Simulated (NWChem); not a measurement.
A series in which one site is exchanged, each optimised at PBE0/def2-SVP with NWChem, gas phase unless a solvent is named. Some are not confirmed as minima by frequencies. def2 effective core potentials on Y, Sb, La, Bi; no spin-orbit coupling.

A: [Cl][Bi]([CH3])[Cl] (CH$_{3}$BiCl$_{2}$; site = Bi)
B: [CH3][Sb]([Cl])[Cl] (CH3Cl2Sb; site = Sb)
C: [CH3][Y]([Cl])[Cl] (CH3Cl2Y; site = Y)
D: [Cl][La]([Cl])[CH3] (CH3Cl2La; site = La)

### Question
Rank them by orbital gap (eV), PBE0/def2-SVP, lowest first.

### Answer
D (4.53), C (4.82), A (5.75), B (6.05)
